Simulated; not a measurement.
# CH5BOSi: molecular dynamics

The plan is to follow the molecule's vibrations and see whether its bonds hold. The start is relaxed first. Runs: 150 steps of 0.5 fs at constant energy, with velocities drawn for 100 K; 120 steps of 3 fs at constant energy, with velocities drawn for 2000 K. SMILES of the start: B1OC[SiH2]1.

Method: UKS PBE-D4/STO-3G.

### 1 The structure to begin with

Bond lengths: B1–O2 1.455 Å, O2–C3 1.374 Å, B1–Si4 1.916 Å, C3–Si4 1.705 Å, B1–H5 1.246 Å, C3–H6 1.123 Å, C3–H7 1.139 Å, Si4–H8 1.466 Å, Si4–H9 1.540 Å. Angles (14 of 16 angles, heavy atoms first): B1–O2–C3 99.2°, O2–B1–Si4 87.9°, O2–C3–Si4 99.7°, B1–Si4–C3 72.8°, O2–B1–H5 128.9°, Si4–B1–H5 127.5°, O2–C3–H6 110.8°, O2–C3–H7 111.9°, Si4–C3–H6 112.3°, Si4–C3–H7 113.9°, B1–Si4–H8 111.1°, B1–Si4–H9 113.7°, C3–Si4–H8 115.8°, C3–Si4–H9 115.7°.

As a file:

```xyz
9

B    -0.7923    0.3016   -1.0975
O     0.6259    0.6236   -1.1458
C     1.0027    0.1454    0.0865
Si   -0.4644   -0.5729    0.5757
H    -1.7671    1.0158   -1.4014
H     1.8315   -0.6058   -0.0137
H     1.3602    0.9805    0.7744
H    -0.5393   -2.0297    0.4335
H    -1.1687    0.0951    1.7712
```

### 2 Preparing the start

input.yaml

```yaml
crystal:
  periodic: [false, false, false]
  atoms:
    - { symbol: B, position_ang: [-0.7923, 0.3016, -1.0975] }
    - { symbol: O, position_ang: [0.6259, 0.6236, -1.1458] }
    - { symbol: C, position_ang: [1.0027, 0.1454, 0.0865] }
    - { symbol: Si, position_ang: [-0.4644, -0.5729, 0.5757] }
    - { symbol: H, position_ang: [-1.7671, 1.0158, -1.4014] }
    - { symbol: H, position_ang: [1.8315, -0.6058, -0.0137] }
    - { symbol: H, position_ang: [1.3602, 0.9805, 0.7744] }
    - { symbol: H, position_ang: [-0.5393, -2.0297, 0.4335] }
    - { symbol: H, position_ang: [-1.1687, 0.0951, 1.7712] }
magnetization:
  spin_polarized: true
basis:
  gaussian: { orbitals: STO-3G }
hamiltonian:
  xc: pbe
  dispersion: d4
relax:
  f_tol: 0.02
  max_steps: 40
```

Started as:

```sh
$ dft run input.yaml --threads 1 --pin off --max-ram 2048MiB --backend cpu --events-out ev --progress --plain --runs-dir out
```

Standard output, shortened:

```text
Warning: RAYON_NUM_THREADS=1 ignored (pool sized by the plan → 1); use --threads N
[...]
Functional definition: PBE
[...]
414 factors; integrals over basis functions are off by at most 1.6e-5 eV
[...]
mean field -11567.70296741 eV, -425.1052431816 hartree, gradient 3.4e-5 eV, S^2 0.000000; 0 other end points of the search recorded, 0 dependent functions left out
[...]
reference -11567.70298727 eV, -425.1052439113 hartree; 19, 19 occupied and 10, 10 virtual orbitals, 414 factors
relax step   1: F+E_penalty+E_count = -11567.87311304 eV  Δ(F+E_penalty+E_count) = +0.000e0 eV  max|allowed force component| = 7.533e0 eV/Å  Δτ_max = 0.0000 Å  (25 SCF iters, accepted)
[...]
relax step   7: F+E_penalty+E_count = -11569.97919687 eV  Δ(F+E_penalty+E_count) = -5.989e-4 eV  max|allowed force component| = 2.758e-2 eV/Å  Δτ_max = 0.0068 Å  (23 SCF iters, accepted)
[...]
relax step   8: F+E_penalty+E_count = -11569.97922767 eV  Δ(F+E_penalty+E_count) = -3.080e-5 eV  max|allowed force component| = 3.307e-3 eV/Å  Δτ_max = 0.0010 Å  (19 SCF iters, accepted)
414 factors; integrals over basis functions are off by at most 2.7e-5 eV
[...]
mean field -11569.81277055 eV, -425.1827770169 hartree, gradient 7.6e-5 eV, S^2 0.000000; 1 other end points of the search recorded, 0 dependent functions left out
[...]
reference -11569.81279106 eV, -425.1827777705 hartree; 19, 19 occupied and 10, 10 virtual orbitals, 414 factors
Total energy: -11569.97924818 eV, -425.1888949569 hartree
Atom 0 at    -0.849750     0.480626    -1.005648 Å, force    -0.003307     0.001248    -0.002190 eV/Å
Atom 1 at     0.483718     0.847141    -1.094168 Å, force     0.003234    -0.000311     0.001986 eV/Å
Atom 2 at     1.070066     0.142089     0.139972 Å, force    -0.000599    -0.001461     0.001883 eV/Å
Atom 3 at    -0.638317    -0.582566     0.627430 Å, force     0.002683     0.000448    -0.000031 eV/Å
Atom 4 at    -1.621160     0.854619    -1.815335 Å, force     0.000454    -0.000532     0.000618 eV/Å
Atom 5 at     1.870999    -0.549450    -0.206581 Å, force    -0.001335     0.002198    -0.000129 eV/Å
Atom 6 at     1.533684     0.917043     0.791397 Å, force    -0.000974    -0.001526    -0.002452 eV/Å
Atom 7 at    -0.658774    -2.041766     0.616320 Å, force     0.000186    -0.000572     0.000061 eV/Å
Atom 8 at    -1.101966    -0.114136     1.929512 Å, force    -0.000343     0.000510     0.000254 eV/Å
Dipole moment:     0.101663    -0.143577     0.245377 e Å
```

Run time: 35 s. Hardware: 1 thread of an Arm CPU, shared host; peak memory 0.16 GiB.

Relaxation path:

| step | energy from step 1 (eV) | largest force component (eV/Å) |
| --- | --- | --- |
| 1 | 0.0000 | 7.5330 |
| 2 | -1.5804 | 3.5398 |
| 3 | -2.0481 | 0.8696 |
| 4x | -1.9473 | 2.3824 |
| 5 | -2.0960 | 0.1576 |
| 6 | -2.1055 | 0.0904 |
| 7 | -2.1061 | 0.0276 |
| 8 | -2.1061 | 0.0033 |

Step 1 is the start. 1 step was tried and not accepted (marked x).

After: Bond lengths: B1–O2 1.386 Å, O2–C3 1.538 Å, B1–Si4 1.960 Å, C3–Si4 1.919 Å, B1–H5 1.179 Å, C3–H6 1.113 Å, C3–H7 1.113 Å, Si4–H8 1.459 Å, Si4–H9 1.459 Å. Angles (14 of 16 angles, heavy atoms first): B1–O2–C3 101.2°, O2–B1–Si4 95.3°, O2–C3–Si4 92.2°, B1–Si4–C3 71.3°, O2–B1–H5 120.1°, Si4–B1–H5 144.6°, O2–C3–H6 108.0°, O2–C3–H7 108.0°, Si4–C3–H6 119.0°, Si4–C3–H7 119.0°, B1–Si4–H8 122.3°, B1–Si4–H9 122.3°, C3–Si4–H8 112.8°, C3–Si4–H9 112.9°.

### 3 Run 1

150 steps of 0.5 fs at constant energy, with velocities drawn for 100 K, from the relaxed start.

input.yaml

```yaml
crystal:
  periodic: [false, false, false]
  atoms:
    - { symbol: B, position_ang: [-0.84975, 0.480626, -1.005648] }
    - { symbol: O, position_ang: [0.483718, 0.847141, -1.094168] }
    - { symbol: C, position_ang: [1.070066, 0.142089, 0.139972] }
    - { symbol: Si, position_ang: [-0.638317, -0.582566, 0.62743] }
    - { symbol: H, position_ang: [-1.62116, 0.854619, -1.815335] }
    - { symbol: H, position_ang: [1.870999, -0.54945, -0.206581] }
    - { symbol: H, position_ang: [1.533684, 0.917043, 0.791397] }
    - { symbol: H, position_ang: [-0.658774, -2.041766, 0.61632] }
    - { symbol: H, position_ang: [-1.101966, -0.114136, 1.929512] }
magnetization:
  spin_polarized: true
basis:
  gaussian: { orbitals: STO-3G }
hamiltonian:
  xc: pbe
  dispersion: d4
md:
  timestep: 0.5
  n_steps: 150
  ensemble: nve
  temperature: 100.0
  initial_velocities: maxwell_boltzmann
  seed: 806105
```

Started as:

```sh
$ dft run input.yaml --threads 1 --pin off --max-ram 2048MiB --backend cpu --events-out ev --progress --plain --runs-dir out
```

Standard output, shortened:

```text
Warning: RAYON_NUM_THREADS=1 ignored (pool sized by the plan → 1); use --threads N
[...]
[... 1 set-up line as earlier in the session ...]
[...]
413 factors; integrals over basis functions are off by at most 1.7e-5 eV
[...]
mean field -11569.81277131 eV, -425.1827770450 hartree, gradient 1.1e-5 eV, S^2 0.000000; 0 other end points of the search recorded, 0 dependent functions left out
[...]
reference -11569.81279188 eV, -425.1827778007 hartree; 19, 19 occupied and 10, 10 virtual orbitals, 413 factors
md step     0: t =     0.00 fs  T =   100.0 K  F+E_penalty+E_count = -11569.97922844 eV  E_kin = 0.090482 eV  conserved = -11569.88874644 eV  (25 SCF iters)
[...]
md step    19: t =     9.50 fs  T =    24.0 K  F+E_penalty+E_count = -11569.90982462 eV  E_kin = 0.021713 eV  conserved = -11569.88811144 eV  (21 SCF iters)
[...]
md step    38: t =    19.00 fs  T =    71.8 K  F+E_penalty+E_count = -11569.95347634 eV  E_kin = 0.064950 eV  conserved = -11569.88852640 eV  (23 SCF iters)
[...]
md step    57: t =    28.50 fs  T =    34.7 K  F+E_penalty+E_count = -11569.91954471 eV  E_kin = 0.031395 eV  conserved = -11569.88814943 eV  (22 SCF iters)
[...]
md step    74: t =    37.00 fs  T =    47.3 K  F+E_penalty+E_count = -11569.93102474 eV  E_kin = 0.042779 eV  conserved = -11569.88824526 eV  (21 SCF iters)
md step    75: t =    37.50 fs  T =    57.5 K  F+E_penalty+E_count = -11569.94036861 eV  E_kin = 0.051997 eV  conserved = -11569.88837137 eV  (22 SCF iters)
```

### 4 The output, continued: dynamics from the start

Output, continued, shortened:

```text
md step    76: t =    38.00 fs  T =    66.5 K  F+E_penalty+E_count = -11569.94868274 eV  E_kin = 0.060189 eV  conserved = -11569.88849384 eV  (22 SCF iters)
[...]
md step    94: t =    47.00 fs  T =    19.0 K  F+E_penalty+E_count = -11569.90516903 eV  E_kin = 0.017180 eV  conserved = -11569.88798859 eV  (25 SCF iters)
[...]
md step   112: t =    56.00 fs  T =    63.0 K  F+E_penalty+E_count = -11569.94538361 eV  E_kin = 0.056960 eV  conserved = -11569.88842373 eV  (21 SCF iters)
[...]
md step   130: t =    65.00 fs  T =    50.8 K  F+E_penalty+E_count = -11569.93434056 eV  E_kin = 0.045959 eV  conserved = -11569.88838183 eV  (23 SCF iters)
[...]
md step   148: t =    74.00 fs  T =    46.0 K  F+E_penalty+E_count = -11569.92986593 eV  E_kin = 0.041634 eV  conserved = -11569.88823222 eV  (22 SCF iters)
[...]
Total energy: -11569.93619486 eV, -425.1873127766 hartree
Atom 0 at    -0.849257     0.482374    -0.997911 Å, force     0.403005    -0.136832     0.297213 eV/Å
Atom 1 at     0.486032     0.843913    -1.104326 Å, force    -0.005722     0.112967     0.351590 eV/Å
Atom 2 at     1.074281     0.153714     0.145650 Å, force    -0.003999    -0.667878    -0.209967 eV/Å
Atom 3 at    -0.644259    -0.583432     0.624281 Å, force     0.532776    -0.784288    -0.162220 eV/Å
Atom 4 at    -1.628352     0.849300    -1.772166 Å, force    -0.386020     0.210490    -0.495154 eV/Å
Atom 5 at     1.875494    -0.544258    -0.205650 Å, force    -0.179086     0.073305     0.032244 eV/Å
Atom 6 at     1.560797     0.887041     0.823212 Å, force    -0.115475     0.331052    -0.112599 eV/Å
Atom 7 at    -0.641164    -2.071839     0.643203 Å, force    -0.026607     0.656219    -0.104388 eV/Å
Atom 8 at    -1.070654    -0.135838     1.925057 Å, force    -0.218873     0.204963     0.403283 eV/Å
Dipole moment:     0.091572    -0.133864     0.232752 e Å
```

Wall time 7.7 min (1 thread of an Arm CPU, shared host); peak memory 0.1 GiB.

### 5 The trajectory

One step in 6; energies are changes from step 0:

```csv
time (fs),T (K),potential energy change (meV/atom),total energy change (meV/atom)
0.0,100,0.0,0.00
3.0,37,6.5,0.09
6.0,55,4.6,0.02
9.0,21,8.0,0.08
12.0,62,3.8,0.03
15.0,46,5.5,0.06
18.0,65,3.6,0.04
21.0,48,5.2,0.05
24.0,48,5.2,0.04
27.0,44,5.6,0.05
30.0,47,5.4,0.05
33.0,54,4.6,0.04
36.0,32,6.9,0.07
39.0,74,2.7,0.02
42.0,39,6.3,0.08
45.0,65,3.6,0.01
48.0,16,8.5,0.09
51.0,69,3.2,0.02
54.0,41,6.0,0.07
57.0,69,3.2,0.03
60.0,39,6.2,0.07
63.0,61,4.0,0.03
66.0,35,6.6,0.07
69.0,59,4.2,0.03
72.0,52,4.9,0.06
75.0,53,4.8,0.05
```

time (fs), T (K) and a bar:
```
      0.0        100 ##############################
      3.5         35 ##
      6.5         51 #########
     10.0         31 
     13.0         65 ###############
     16.5         45 ######
     19.5         70 #################
     23.0         37 ###
     26.0         56 ###########
     29.5         41 #####
     32.5         59 ############
     36.0         32 #
     39.0         74 ###################
     42.5         44 ######
     45.5         55 ###########
     49.0         35 ##
     52.0         60 #############
     55.5         57 ###########
     58.5         57 ###########
     62.0         49 ########
     65.0         51 #########
     68.5         50 ########
     71.5         58 ############
     75.0         53 ##########
```

### 6 Frames from the trajectory

Positions (Å) and forces (eV/Å):

```xyz
9
time_fs=9.5 T=24 dE=0.0694
B    -0.850    0.482   -1.032    0.311   -0.442    1.083
O     0.482    0.854   -1.089    0.063   -0.045   -0.146
C     1.063    0.141    0.145    0.194   -0.125   -0.406
Si   -0.631   -0.586    0.633   -0.373   -0.839   -0.978
H    -1.631    0.883   -1.793   -0.257    0.138   -0.455
H     1.827   -0.594   -0.203    0.061    0.209   -0.013
H     1.563    0.929    0.747    0.029   -0.090    0.253
H    -0.711   -2.083    0.655    0.212    0.883   -0.044
H    -1.105   -0.112    1.894   -0.240    0.311    0.707
9
time_fs=19.0 T=72 dE=0.0258
B    -0.853    0.470   -1.013    0.777    0.010    0.312
O     0.483    0.860   -1.089   -0.240   -0.025    0.214
C     1.068    0.139    0.133    0.238   -0.511   -0.046
Si   -0.638   -0.584    0.630    0.022    0.048   -0.070
H    -1.578    0.866   -1.827   -0.523    0.093   -0.363
H     1.867   -0.553   -0.238   -0.242    0.057    0.086
H     1.558    0.856    0.822   -0.010    0.364   -0.054
H    -0.641   -2.044    0.669   -0.068    0.034   -0.011
H    -1.113   -0.061    1.912    0.045   -0.071   -0.070
9
time_fs=28.0 T=35 dE=0.0590
B    -0.839    0.468   -1.000   -0.408   -0.041   -0.444
O     0.478    0.864   -1.083    0.254   -0.033   -0.068
C     1.079    0.128    0.129   -0.270   -0.246   -0.252
Si   -0.644   -0.582    0.624    0.205    1.018    0.762
H    -1.609    0.788   -1.835   -0.004    0.104    0.069
H     1.880   -0.559   -0.260   -0.265    0.305    0.296
H     1.509    0.898    0.792    0.419    0.157    0.196
H    -0.619   -2.004    0.671   -0.143   -0.951    0.026
H    -1.104   -0.039    1.933    0.213   -0.313   -0.585
9
time_fs=37.5 T=57 dE=0.0389
B    -0.845    0.464   -1.013   -0.434    0.102   -0.281
O     0.481    0.866   -1.079   -0.093   -0.129   -0.267
C     1.074    0.133    0.135    0.434   -0.421   -0.318
Si   -0.641   -0.580    0.624    0.162   -0.518    0.052
H    -1.663    0.789   -1.824    0.509   -0.003    0.281
H     1.887   -0.565   -0.215   -0.507    0.191   -0.058
H     1.587    0.894    0.748   -0.035    0.295    0.445
H    -0.699   -2.054    0.669    0.081    0.365   -0.054
H    -1.077   -0.080    1.913   -0.117    0.119    0.200
9
time_fs=47.0 T=19 dE=0.0741
B    -0.854    0.460   -1.021    0.014    0.560   -0.248
O     0.479    0.861   -1.086   -0.161    0.016    0.209
C     1.076    0.145    0.142   -0.326   -1.064   -0.711
Si   -0.633   -0.581    0.630   -0.074   -1.006   -0.741
H    -1.613    0.883   -1.852    0.315   -0.370    0.434
H     1.815   -0.599   -0.264   -0.019    0.441    0.372
H     1.561    0.867    0.819    0.300    0.316    0.048
H    -0.735   -2.075    0.637    0.209    0.834    0.017
H    -1.086   -0.095    1.898   -0.258    0.272    0.621
9
time_fs=56.0 T=63 dE=0.0338
B    -0.843    0.476   -1.017   -0.525   -0.140    0.086
O     0.473    0.856   -1.086    0.706    0.052    0.013
C     1.062    0.132    0.135    0.669   -0.221   -0.228
Si   -0.633   -0.583    0.631   -0.486    0.716    0.133
H    -1.587    0.863   -1.848   -0.092   -0.066    0.074
H     1.881   -0.554   -0.216   -0.445    0.120    0.000
H     1.556    0.881    0.781   -0.019    0.328    0.221
H    -0.655   -2.019    0.624   -0.025   -0.573    0.070
H    -1.133   -0.071    1.926    0.218   -0.215   -0.369
9
time_fs=65.5 T=42 dE=0.0526
B    -0.854    0.485   -1.005    0.721   -0.306    0.315
O     0.490    0.852   -1.087   -0.648   -0.134   -0.414
C     1.070    0.133    0.132   -0.044   -0.009    0.032
Si   -0.641   -0.583    0.626   -0.011    0.831    0.548
H    -1.632    0.807   -1.807   -0.265    0.292   -0.355
H     1.880   -0.561   -0.216   -0.198    0.273    0.154
H     1.495    0.936    0.764    0.357   -0.030    0.283
H    -0.592   -2.014    0.653   -0.140   -0.726   -0.044
H    -1.122   -0.097    1.945    0.226   -0.191   -0.517
9
time_fs=75.0 T=53 dE=0.0431
B    -0.849    0.482   -0.998    0.403   -0.137    0.297
O     0.486    0.844   -1.104   -0.006    0.113    0.352
C     1.074    0.154    0.146   -0.004   -0.668   -0.210
Si   -0.644   -0.583    0.624    0.533   -0.784   -0.162
H    -1.628    0.849   -1.772   -0.386    0.210   -0.495
H     1.875   -0.544   -0.206   -0.179    0.073    0.032
H     1.561    0.887    0.823   -0.116    0.331   -0.113
H    -0.641   -2.072    0.643   -0.027    0.656   -0.104
H    -1.071   -0.136    1.925   -0.219    0.205    0.403
```

Reading of run 1. The temperature starts at 100 K and averages 51 K in the second half, where it ranges from 14 to 74 K; a mean near half the start is what vibrations about a minimum give, since they share energy equally between motion and strain. The total energy strays from its start by at most 0.09 meV/atom, 1.8 % of the mean kinetic energy, which is good for a step of 0.5 fs. The bonding pattern survives the run.

[end of part 1 of 2]
